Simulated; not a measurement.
# BiBr3: the cost of one run

Computed with an electronic-structure code (DFT PBE, scalar-relativistic, plane waves, PAW, unless a step's input says otherwise).

### Step 1. The system as given

The structure is cubic, space group Pm-3m (No. 221). The conventional cell has a = 5.735 Å, b = 5.735 Å, c = 5.735 Å, α = 90.00°, β = 90.00°, γ = 90.00°. Bi (site symmetry m-3m) has 6 Br at 2.87 Å in its first shell of neighbours. Br (site symmetry 4/mmm) is surrounded by 2 Bi at 2.87 Å.

Coordinates:

```cif
data_structure
_symmetry_space_group_name_H-M 'P 1'
_symmetry_Int_Tables_number 1
_cell_length_a 5.7354
_cell_length_b 5.7354
_cell_length_c 5.7354
_cell_angle_alpha 90.000
_cell_angle_beta 90.000
_cell_angle_gamma 90.000
_cell_volume 188.67
loop_
_atom_site_label
_atom_site_type_symbol
_atom_site_fract_x
_atom_site_fract_y
_atom_site_fract_z
_atom_site_occupancy
Bi1 Bi 0.00000 0.00000 0.00000 1
Br1 Br 0.50000 0.00000 0.00000 1
Br2 Br 0.00000 0.00000 0.50000 1
Br3 Br 0.00000 0.50000 0.00000 1
```

An earlier run at PBE left this cell at 47.167 Å³/atom and 0.00 GPa (6×6×6 mesh).

The changes: atom 3 (Br) moved 0.08 Å along y; atom 2 (Br) moved 0.12 Å along y; strain e2 = +0.03, atoms carried along; strain e1 = -0.01, atoms carried along; all atoms moved at random (σ = 0.1 Å), cell strained at random (1 %); all atoms moved at random (σ = 0.03 Å), cell strained at random (1 %).

### Step 2. Atom 3 (Br) moved 0.08 Å along y

File input.yaml:

```yaml
crystal:
  lattice:
    - [5.7354140444, 0.0, 0.0]
    - [0.0, 5.7354140444, 0.0]
    - [0.0, 0.0, 5.7354140444]
  atoms:
    - { symbol: Bi, position: [0.0, 0.0, 0.0] }
    - { symbol: Br, position: [0.5, 0.0, 0.0] }
    - { symbol: Br, position: [0.0, 0.0139484263, 0.5] }
    - { symbol: Br, position: [0.0, 0.5, 0.0] }
basis:
  ecutwfc: 420
  ecutrho_ratio: 4
kpoints:
  mp_grid: { grid: [6, 6, 6] }
hamiltonian:
  xc: pbe
scf:
  occupations: { method: gaussian, width: 0.05 }
output:
  forces: true
  stress: true
  eigenvalues: true
  write_density: true
  write_potential: true
  elf: true
  volumetric_format: npy
```

Run with:

```console
$ dft run input.yaml --threads 2 --pin off --max-ram 2662MiB --backend cpu --events-out ev --progress --plain --runs-dir out
```

**Question.** How long does this run take on 2 threads of Arm Neoverse V2, shared host, and how much memory does it need?

About 16 s, with a peak of 0.5 GiB.
